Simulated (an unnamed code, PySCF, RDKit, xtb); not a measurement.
# CH7NO3Zr: ranking a sample of isomers, part 2 of 2

Which of a sample of isomers of CH7NO3Zr is the most stable in the gas at 298.15 K, and what are its properties? The sample is small against all isomers, and the most stable one of this formula need not be in it. One structure proposed beforehand is put among the starts (marked given), to see whether the search confirms or beats it.

xtb, the unnamed code and PySCF; isolated molecules. The steps go on from the part before.

**10. c587 at MP2/def2-TZVPP**

The input, input.yaml:

```yaml
crystal:
  periodic: [false, false, false]
  atoms:
    - {symbol: C, position_ang: [1.361281, -1.321258, 0.982700]}
    - {symbol: N, position_ang: [1.036787, -0.509904, -0.165361]}
    - {symbol: O, position_ang: [-2.134540, -0.227770, -0.867964]}
    - {symbol: O, position_ang: [-0.036037, 1.906824, -1.905029]}
    - {symbol: O, position_ang: [-0.822075, 1.660263, 1.263226]}
    - {symbol: Zr, position_ang: [-0.532657, 0.766361, -0.426354]}
    - {symbol: H, position_ang: [0.641516, -1.134604, 1.797476]}
    - {symbol: H, position_ang: [1.325043, -2.408249, 0.773896]}
    - {symbol: H, position_ang: [2.363805, -1.101157, 1.397761]}
    - {symbol: H, position_ang: [1.704560, -0.647376, -0.922247]}
    - {symbol: H, position_ang: [-2.757701, -0.922761, -1.069081]}
    - {symbol: H, position_ang: [-0.057813, 2.552058, -2.609266]}
    - {symbol: H, position_ang: [-1.161838, 2.166906, 1.997798]}
basis:
  gaussian: {orbitals: def2-TZVPP}
correlation: {method: mp2, frozen_orbitals: {C: 1, O: 1, Zr: 0, "N": 1, H: 0}}
```

The run is started by

```console
$ dft run input.yaml --threads 2 --pin off --max-ram 6090MiB --events-out events.jsonl --progress --plain --runs-dir runs
```

What it wrote:

```text
Warning: RAYON_NUM_THREADS=2 ignored (pool sized by the plan → 2); use --threads N
Functional definition: HF
  name "HF"
  exchange = exact_x
  correlation = 0
1907 factors; integrals over basis functions are off by at most 1.1e-3 eV
mean field evaluation 1: about -10000.4131 eV, gradient 7.7e1 eV
mean field evaluation 2: about -10000.6028 eV, gradient 7.7e1 eV
mean field evaluation 4: about -10010.7315 eV, gradient 4.1e0 eV
mean field evaluation 8: about -10010.8236 eV, gradient 3.1e-1 eV
mean field -10010.82395845 eV, -367.8909948928 hartree, gradient 6.9e-6 eV, S^2 0.000000; 0 other end points of the search recorded, 0 dependent functions left out
5 core orbitals not correlated: weight in the atoms' cores, before any rotation towards them, 1.000 or more for the frozen orbitals, at most 0.000 for the correlated occupied ones
reference -10010.82395845 eV, -367.8909948928 hartree; 23, 23 occupied and 281, 281 virtual orbitals, 1907 factors
second order -40.09304997 eV of doubles, -0.00000000 eV of singles
Total energy: -10050.91700842 eV, -369.3643873032 hartree
```

Wall time 12 s (2 threads of Arm Neoverse V1, shared host); peak memory 0.91 GiB.

**11. c721 at CCSD(T)/def2-SVP**

The input, input.yaml:

```yaml
crystal:
  periodic: [false, false, false]
  atoms:
    - {symbol: C, position_ang: [1.355014, -1.988018, 0.422497]}
    - {symbol: N, position_ang: [-0.311021, 1.940509, 1.096211]}
    - {symbol: O, position_ang: [-2.426515, 0.044066, -0.365658]}
    - {symbol: O, position_ang: [0.053850, 1.380392, -2.028093]}
    - {symbol: O, position_ang: [0.512628, -0.999338, -0.038008]}
    - {symbol: Zr, position_ang: [-0.566849, 0.563700, -0.391979]}
    - {symbol: H, position_ang: [0.809136, -2.935623, 0.588591]}
    - {symbol: H, position_ang: [2.165060, -2.195103, -0.301713]}
    - {symbol: H, position_ang: [1.830086, -1.705492, 1.381077]}
    - {symbol: H, position_ang: [-0.856679, 2.002988, 1.952548]}
    - {symbol: H, position_ang: [-3.278955, -0.362275, -0.508160]}
    - {symbol: H, position_ang: [0.322213, 1.578640, -2.922944]}
    - {symbol: H, position_ang: [0.392039, 2.675556, 1.115632]}
basis:
  gaussian: {orbitals: def2-SVP}
correlation: {method: ccsd_t, frozen_orbitals: {C: 1, O: 1, Zr: 0, "N": 1, H: 0}}
```

The run is started by

```console
$ dft run input.yaml --threads 2 --pin off --max-ram 6090MiB --events-out events.jsonl --progress --plain --runs-dir runs
```

What it wrote, cut to the lines that bear on the results:

```text
Warning: RAYON_NUM_THREADS=2 ignored (pool sized by the plan → 2); use --threads N
[... 2 set-up lines as earlier in the session ...]
[...]
1371 factors; integrals over basis functions are off by at most 1.2e-3 eV
[...]
mean field -9999.83133184 eV, -367.4870233161 hartree, gradient 2.0e-6 eV, S^2 0.000000; 0 other end points of the search recorded, 0 dependent functions left out
5 core orbitals not correlated: weight in the atoms' cores, before any rotation towards them, 1.000 or more for the frozen orbitals, at most 0.000 for the correlated occupied ones
reference -9999.83133184 eV, -367.4870233161 hartree; 23, 23 occupied and 108, 108 virtual orbitals, 1371 factors
second order -30.74179198 eV of doubles, -0.00000000 eV of singles
cycle   1  -30.59251455 eV  change    1.5e-1 eV  update   1.6e-1
[...]
cycle   9  -31.62381037 eV  change   -4.2e-5 eV  update   4.3e-5
perturbative correction -0.91282319 eV, -0.0335456335 hartree
Total energy: -10032.36796540 eV, -368.6827225451 hartree
```

Run time: 68 s. Hardware: 2 threads of Arm Neoverse V1, shared host; peak memory 1.2 GiB.

**12. Free energies and the winner**

Energies in kcal/mol from c587; G adds the thermal terms to the CCSD(T)/def2-SVP + MP2/def2-TZVPP - MP2/def2-SVP energy. The columns left of the relaxed level are at the tight-binding geometries.

```
label                           SMILES     spin  GFN2-xTB  HF/STO-3G  r2SCAN-D4/def2-SVP  PBE0-D4/def2-SVP  HF/def2-SVP  MP2/def2-SVP  CCSD(T)/def2-SVP + MP2/def2-TZVPP - MP2/def2-SVP    G  share at equilibrium     T1
 c587  [CH3][NH][Zr]([OH])([OH])[OH] ‡  singlet       0.0        0.0                 0.0               0.0          0.0           0.0                                               0.0  0.0                88.6 %  0.017
 c721  [CH3][O][Zr]([NH2])([OH])[OH] ‡  singlet       3.8       -2.3                 4.0               1.4         -0.4           2.3                                               1.6  1.2                11.4 %  0.017
```

‡ marks the bonded skeleton alone, with all bonds drawn single: no Lewis structure was assigned that passes a check against the bond lengths.

Lowest found: c587, `[CH3][NH][Zr]([OH])([OH])[OH]` ‡, a singlet. Bond lengths: C1–N2 1.443 Å, N2–Zr6 2.040 Å, O3–Zr6 1.936 Å, O4–Zr6 1.932 Å, O5–Zr6 1.933 Å, C1–H7 1.103 Å, C1–H8 1.107 Å, C1–H9 1.107 Å, N2–H10 1.019 Å, O3–H11 0.955 Å, O4–H12 0.955 Å, O5–H13 0.955 Å. Some angles: C1–N2–Zr6 128.8°, N2–Zr6–O3 110.2°, N2–Zr6–O4 105.6°, N2–Zr6–O5 107.0°, O3–Zr6–O4 109.9°, O3–Zr6–O5 108.2°, O4–Zr6–O5 115.7°, C1–N2–H10 111.6°, Zr6–N2–H10 119.6°, N2–C1–H7 110.2°.

```xyz
13

C     1.3613   -1.3213    0.9827
N     1.0368   -0.5099   -0.1654
O    -2.1345   -0.2278   -0.8680
O    -0.0360    1.9068   -1.9050
O    -0.8221    1.6603    1.2632
Zr   -0.5327    0.7664   -0.4264
H     0.6415   -1.1346    1.7975
H     1.3250   -2.4082    0.7739
H     2.3638   -1.1012    1.3978
H     1.7046   -0.6474   -0.9222
H    -2.7577   -0.9228   -1.0691
H    -0.0578    2.5521   -2.6093
H    -1.1618    2.1669    1.9978
```

‡ marks the bonded skeleton alone, with all bonds drawn single: no Lewis structure was assigned that passes a check against the bond lengths.

**13. Density, orbitals and dipole (PBE0/def2-SVPD)**

The input, input.yaml:

```yaml
crystal:
  periodic: [false, false, false]
  atoms:
    - symbol: C
      position_ang: [1.361281, -1.321258, 0.982700]
    - symbol: "N"
      position_ang: [1.036787, -0.509904, -0.165361]
    - symbol: O
      position_ang: [-2.134540, -0.227770, -0.867964]
    - symbol: O
      position_ang: [-0.036037, 1.906824, -1.905029]
    - symbol: O
      position_ang: [-0.822075, 1.660263, 1.263226]
    - symbol: Zr
      position_ang: [-0.532657, 0.766361, -0.426354]
    - symbol: H
      position_ang: [0.641516, -1.134604, 1.797476]
    - symbol: H
      position_ang: [1.325043, -2.408249, 0.773896]
    - symbol: H
      position_ang: [2.363805, -1.101157, 1.397761]
    - symbol: H
      position_ang: [1.704560, -0.647376, -0.922247]
    - symbol: H
      position_ang: [-2.757701, -0.922761, -1.069081]
    - symbol: H
      position_ang: [-0.057813, 2.552058, -2.609266]
    - symbol: H
      position_ang: [-1.161838, 2.166906, 1.997798]
basis:
  gaussian: {orbitals: def2-SVPD}
magnetization: {spin_polarized: false}
hamiltonian: {xc: pbe0}
output: {forces: true, orbitals: {seedname: orbitals}}
```

The run is started by

```console
$ dft run input.yaml --threads 2 --pin off --max-ram 6090MiB --events-out events.jsonl --progress --plain --runs-dir runs
```

What it wrote, cut to the lines that bear on the results:

```text
Warning: RAYON_NUM_THREADS=2 ignored (pool sized by the plan → 2); use --threads N
[... 2 set-up lines as earlier in the session ...]
[...]
1703 factors; their error is unknown
[...]
mean field -10052.94882376 eV, -369.4390551398 hartree, gradient 1.5e-5 eV, S^2 0.000000; 0 other end points of the search recorded, 0 dependent functions left out
[...]
reference -10052.94887216 eV, -369.4390569183 hartree; 28, 28 occupied and 171, 171 virtual orbitals, 1703 factors
Total energy: -10052.94887216 eV, -369.4390569183 hartree
Atom 0 at     1.361281    -1.321258     0.982700 Å, force     0.014943    -0.110236     0.209549 eV/Å
Atom 1 at     1.036787    -0.509904    -0.165361 Å, force     0.165706    -0.065964    -0.112430 eV/Å
Atom 2 at    -2.134540    -0.227770    -0.867964 Å, force    -0.270138    -0.176899    -0.079302 eV/Å
Atom 3 at    -0.036037     1.906824    -1.905029 Å, force     0.060657     0.212590    -0.249049 eV/Å
Atom 4 at    -0.822075     1.660263     1.263226 Å, force    -0.062026     0.173910     0.288885 eV/Å
Atom 5 at    -0.532657     0.766361    -0.426354 Å, force     0.087087    -0.122678     0.000199 eV/Å
Atom 6 at     0.641516    -1.134604     1.797476 Å, force     0.034701    -0.001400    -0.050644 eV/Å
Atom 7 at     1.325043    -2.408249     0.773896 Å, force    -0.010967     0.081478    -0.027743 eV/Å
Atom 8 at     2.363805    -1.101157     1.397761 Å, force    -0.059548     0.013510    -0.054956 eV/Å
Atom 9 at     1.704560    -0.647376    -0.922247 Å, force    -0.082212     0.050294     0.051869 eV/Å
Atom 10 at    -2.757701    -0.922761    -1.069081 Å, force     0.079013     0.073031     0.023361 eV/Å
Atom 11 at    -0.057813     2.552058    -2.609266 Å, force     0.002268    -0.074511     0.085023 eV/Å
Atom 12 at    -1.161838     2.166906     1.997798 Å, force     0.040517    -0.053124    -0.084761 eV/Å
Dipole moment:    -0.069820     0.015554    -0.048894 e Å
```

It took 9.9 s on 2 threads of Arm Neoverse V1, shared host; peak memory 0.58 GiB.

**14. Electronic excitations (TD-CAM-B3LYP/def2-SVPD)**

An in-house driver calls PySCF's response routines at TD-CAM-B3LYP/def2-SVPD; it has no typed input.

What it wrote:

```text
coarse grid: 51352 points
cycle   1  E = -369.0784640448  dE = -5.754e+00  |g| = 1.516e+00  |ddm| = 6.315e+00
cycle   2  E = -368.9123175143  dE =  1.661e-01  |g| = 1.873e+00  |ddm| = 3.550e+00
cycle   3  E = -369.6335706984  dE = -7.213e-01  |g| = 2.835e-01  |ddm| = 1.699e+00
cycle   4  E = -369.6483348862  dE = -1.476e-02  |g| = 1.201e-01  |ddm| = 6.056e-01
cycle   5  E = -369.6516639959  dE = -3.329e-03  |g| = 1.814e-02  |ddm| = 1.846e-01
cycle   6  E = -369.6517375005  dE = -7.350e-05  |g| = 9.420e-03  |ddm| = 3.242e-02
cycle   7  E = -369.6517645275  dE = -2.703e-05  |g| = 2.529e-03  |ddm| = 1.286e-02
cycle   8  E = -369.6517671233  dE = -2.596e-06  |g| = 8.346e-04  |ddm| = 5.302e-03
final grid: 107832 points
cycle   9  E = -369.6518045248  dE = -2.747e-07  |g| = 7.091e-04  |ddm| = 5.550e-03
cycle  10  E = -369.6518045610  dE = -3.625e-08  |g| = 6.705e-04  |ddm| = 1.808e-03
cycle  11  E = -369.6518046691  dE = -1.081e-07  |g| = 8.428e-05  |ddm| = 7.973e-04
cycle  12  E = -369.6518046713  dE = -2.188e-09  |g| = 5.220e-05  |ddm| = 1.260e-04
cycle  13  E = -369.6518046724  dE = -1.108e-09  |g| = 9.245e-06  |ddm| = 1.087e-04
cycle  14  E = -369.6518046724  dE = -2.842e-11  |g| = 3.083e-06  |ddm| = 2.281e-05
converged SCF energy = -369.6518046724

Static polarisability (au): isotropic 74.726, principal 68.985 70.592 84.601

Singlet excitations
state   eV       nm        f      main configurations
  1   5.2070    238.1   0.00252   H->L+3 0.40, H->L 0.22, H->L+4 0.21
  2   5.6221    220.5   0.00816   H->L 0.52, H->L+4 0.37
  3   6.3467    195.4   0.03603   H->L+5 0.64, H->L+7 0.11
  4   6.4412    192.5   0.00051   H->L+1 0.29, H->L+5 0.17, H->L+3 0.08
  5   6.4865    191.1   0.04717   H->L+6 0.41, H->L+1 0.21, H->L+7 0.19
  6   6.6612    186.1   0.01079   H->L+2 0.55, H->L+1 0.17, H->L 0.08
  7   6.7079    184.8   0.00558   H->L+3 0.37, H->L+4 0.24, H->L+2 0.13
  8   6.8704    180.5   0.04269   H->L+8 0.51, H->L+6 0.21, H->L+7 0.09

Triplet excitations (Tamm-Dancoff, eV): 5.0648 5.3975 5.4870
```

The roots found:

```
excited state  energy (eV)  strength
            1        5.207    0.0025
            2        5.622    0.0082
            3        6.347    0.0360
            4        6.441    0.0005
            5        6.487    0.0472
            6        6.661    0.0108
            7        6.708    0.0056
            8        6.870    0.0427
```

**15. The cation at the same geometry (PBE0/def2-SVPD)**

The input, input.yaml:

```yaml
crystal:
  periodic: [false, false, false]
  atoms:
    - {symbol: C, position_ang: [1.361281, -1.321258, 0.982700]}
    - {symbol: N, position_ang: [1.036787, -0.509904, -0.165361]}
    - {symbol: O, position_ang: [-2.134540, -0.227770, -0.867964]}
    - {symbol: O, position_ang: [-0.036037, 1.906824, -1.905029]}
    - {symbol: O, position_ang: [-0.822075, 1.660263, 1.263226]}
    - {symbol: Zr, position_ang: [-0.532657, 0.766361, -0.426354]}
    - {symbol: H, position_ang: [0.641516, -1.134604, 1.797476]}
    - {symbol: H, position_ang: [1.325043, -2.408249, 0.773896]}
    - {symbol: H, position_ang: [2.363805, -1.101157, 1.397761]}
    - {symbol: H, position_ang: [1.704560, -0.647376, -0.922247]}
    - {symbol: H, position_ang: [-2.757701, -0.922761, -1.069081]}
    - {symbol: H, position_ang: [-0.057813, 2.552058, -2.609266]}
    - {symbol: H, position_ang: [-1.161838, 2.166906, 1.997798]}
basis:
  gaussian:
    orbitals: def2-SVPD
total_charge: 1
magnetization:
  spin_polarized: true
  initial_magnetization: 1
hamiltonian:
  xc: pbe0
```

The run is started by

```console
$ dft run input.yaml --threads 2 --pin off --max-ram 6090MiB --events-out events.jsonl --progress --plain --runs-dir runs
```

What it wrote:

```text
Warning: RAYON_NUM_THREADS=2 ignored (pool sized by the plan → 2); use --threads N
[... 2 set-up lines as earlier in the session ...]
  parameter a = 0.25
  parameter kappa = 0.804
  parameter beta = 0.06672455060314922
  exchange = (1 - a)*pbe_x(kappa = kappa, mu = beta*pi^2/3) + a*exact_x
  correlation = pbe_c(beta = beta)
1703 factors; their error is unknown
mean field evaluation 1: about -10015.8361 eV, gradient 8.9e1 eV
mean field evaluation 2: about -9875.0853 eV, gradient 2.0e2 eV
mean field evaluation 4: about -10043.7602 eV, gradient 1.4e1 eV
mean field evaluation 8: about -10044.5967 eV, gradient 2.5e-1 eV
mean field evaluation 16: about -10044.6297 eV, gradient 8.4e-4 eV
mean field -10044.62971276 eV, -369.1333334495 hartree, gradient 1.9e-5 eV, S^2 0.755670; 0 other end points of the search recorded, 0 dependent functions left out
reference -10044.62975900 eV, -369.1333351487 hartree; 28, 27 occupied and 171, 172 virtual orbitals, 1703 factors
Total energy: -10044.62975900 eV, -369.1333351487 hartree
```

Wall time 13 s (2 threads of Arm Neoverse V1, shared host); peak memory 0.73 GiB.

Difference from the parent: 8.32 eV.

**16. The anion at the same geometry (PBE0/def2-SVPD)**

input.yaml, as its differences from that of step 15:

```diff
@@ -4,3 +4,3 @@
     - {symbol: C, position_ang: [1.361281, -1.321258, 0.982700]}
-    - {symbol: N, position_ang: [1.036787, -0.509904, -0.165361]}
+    - {symbol: "N", position_ang: [1.036787, -0.509904, -0.165361]}
     - {symbol: O, position_ang: [-2.134540, -0.227770, -0.867964]}
@@ -19,3 +19,2 @@
     orbitals: def2-SVPD
-total_charge: 1
 magnetization:
@@ -25 +24,4 @@
   xc: pbe0
+total_charge: -1
+scf:
+  lower_state_search: "off"
```

The run is started by

```console
$ dft run input.yaml --threads 2 --pin off --max-ram 6090MiB --events-out events.jsonl --progress --plain --runs-dir runs
```

What it wrote, cut to the lines that bear on the results:

```text
Warning: RAYON_NUM_THREADS=2 ignored (pool sized by the plan → 2); use --threads N
[... 2 set-up lines as earlier in the session ...]
[...]
1703 factors; their error is unknown
[...]
mean field -10052.13309989 eV, -369.4090778406 hartree, gradient 6.5e-6 eV, S^2 0.750217; 0 other end points of the search recorded, 0 dependent functions left out
reference -10052.13314820 eV, -369.4090796159 hartree; 29, 28 occupied and 170, 171 virtual orbitals, 1703 factors
Total energy: -10052.13314820 eV, -369.4090796159 hartree
Checks for a lower state left out: stability, starts, cluster_reference, orbital_swaps, neighbouring_geometries, increment
```

It took 12 s on 2 threads of Arm Neoverse V1, shared host; peak memory 0.64 GiB.

Parent less the species with the added electron: -0.82 eV. In this basis the extra electron isn't bound at this geometry, so the number hangs on the basis; a diffuse state bound by the dipole can't be described by it.

**17. The triplet at the same geometry (PBE0/def2-SVPD)**

input.yaml, as its differences from that of step 16:

```diff
@@ -4,3 +4,3 @@
     - {symbol: C, position_ang: [1.361281, -1.321258, 0.982700]}
-    - {symbol: "N", position_ang: [1.036787, -0.509904, -0.165361]}
+    - {symbol: N, position_ang: [1.036787, -0.509904, -0.165361]}
     - {symbol: O, position_ang: [-2.134540, -0.227770, -0.867964]}
@@ -21,7 +21,4 @@
   spin_polarized: true
-  initial_magnetization: 1
+  initial_magnetization: 2
 hamiltonian:
   xc: pbe0
-total_charge: -1
-scf:
-  lower_state_search: "off"
```

The run is started by

```console
$ dft run input.yaml --threads 2 --pin off --max-ram 6090MiB --events-out events.jsonl --progress --plain --runs-dir runs
```

What it wrote, cut to the lines that bear on the results:

```text
Warning: RAYON_NUM_THREADS=2 ignored (pool sized by the plan → 2); use --threads N
[... 7 set-up lines as earlier in the session ...]
1703 factors; their error is unknown
mean field evaluation 1: about -10028.9274 eV, gradient 7.1e1 eV
mean field evaluation 2: about -9945.4066 eV, gradient 1.5e2 eV
mean field evaluation 4: about -10047.5264 eV, gradient 9.8e0 eV
mean field evaluation 8: about -10048.0404 eV, gradient 2.8e-1 eV
mean field evaluation 16: about -10048.0823 eV, gradient 1.7e-2 eV
mean field evaluation 32: about -10048.0823 eV, gradient 7.5e-5 eV
mean field -10048.08232860 eV, -369.2602147411 hartree, gradient 2.2e-5 eV, S^2 2.005266; 7 other end points of the search recorded, 0 dependent functions left out
reference -10048.08239089 eV, -369.2602170303 hartree; 29, 27 occupied and 170, 172 virtual orbitals, 1703 factors
Total energy: -10048.08239089 eV, -369.2602170303 hartree
```

It took 32 s on 2 threads of Arm Neoverse V1, shared host; peak memory 0.76 GiB.

It lies 4.87 eV above the singlet.

**18. What came out**

The summary covers parts 1 to 2.

```
                                           quantity                                                                                                               value
                             lowest structure found                                                                            [CH3][NH][Zr]([OH])([OH])[OH] ‡, singlet
                                      next finalist                                                  [CH3][O][Zr]([NH2])([OH])[OH] ‡, singlet, 1.2 kcal/mol higher in G
          share at equilibrium, among the finalists                                                                                                              88.6 %
                                             funnel  9 starts, 5 minima at GFN2-xTB from these starts (7 with those found later), 6 screening runs, 3 relaxed, 2 ranked
                     dipole moment (PBE0/def2-SVPD)                                                                                                              0.42 D
                       HOMO energy (PBE0/def2-SVPD)                                                                                                            -6.41 eV
                       LUMO energy (PBE0/def2-SVPD)                                                                                                            -0.13 eV
                     HOMO–LUMO gap (PBE0/def2-SVPD)                                                                                                             6.28 eV
         lowest excitation (TD-CAM-B3LYP/def2-SVPD)                                                                                                 5.21 eV (f = 0.003)
       strongest of the states computed, same level                                                                                                 6.49 eV (f = 0.047)
lowest triplet excitation, same level, Tamm-Dancoff                                                                                                             5.06 eV
                         vertical ionisation energy                                                                                                             8.32 eV
                         vertical electron affinity                                                                  -0.82 eV (unbound: the value depends on the basis)
                      vertical triplet less singlet                                                                                                            +4.87 eV
```

**Reading.** The lowest structure found is `[CH3][NH][Zr]([OH])([OH])[OH]` ‡. Its margin of 1.2 kcal/mol is inside the likely error of CCSD(T)/def2-SVP + MP2/def2-TZVPP - MP2/def2-SVP with harmonic terms (about 1.5 kcal/mol), so the order of the first two is not settled. GFN2-xTB, r2SCAN-D4/def2-SVP, PBE0-D4/def2-SVP and MP2/def2-SVP already put its bonding pattern lowest among the structures in one piece; HF/STO-3G and HF/def2-SVP favour the singlet [CH3][O][Zr]([NH2])([OH])[OH] ‡. Spin-orbit coupling, which matters for elements this heavy, is left out. The structure proposed beforehand is the winner. The search is not exhaustive (a finite list of starts, one conformer a finalist), so a lower isomer can't be ruled out. Only 1 drawn pattern was tried, so whole families of isomers are missing, and the result ranks this sample alone.

‡ marks the bonded skeleton alone, with all bonds drawn single: no Lewis structure was assigned that passes a check against the bond lengths.
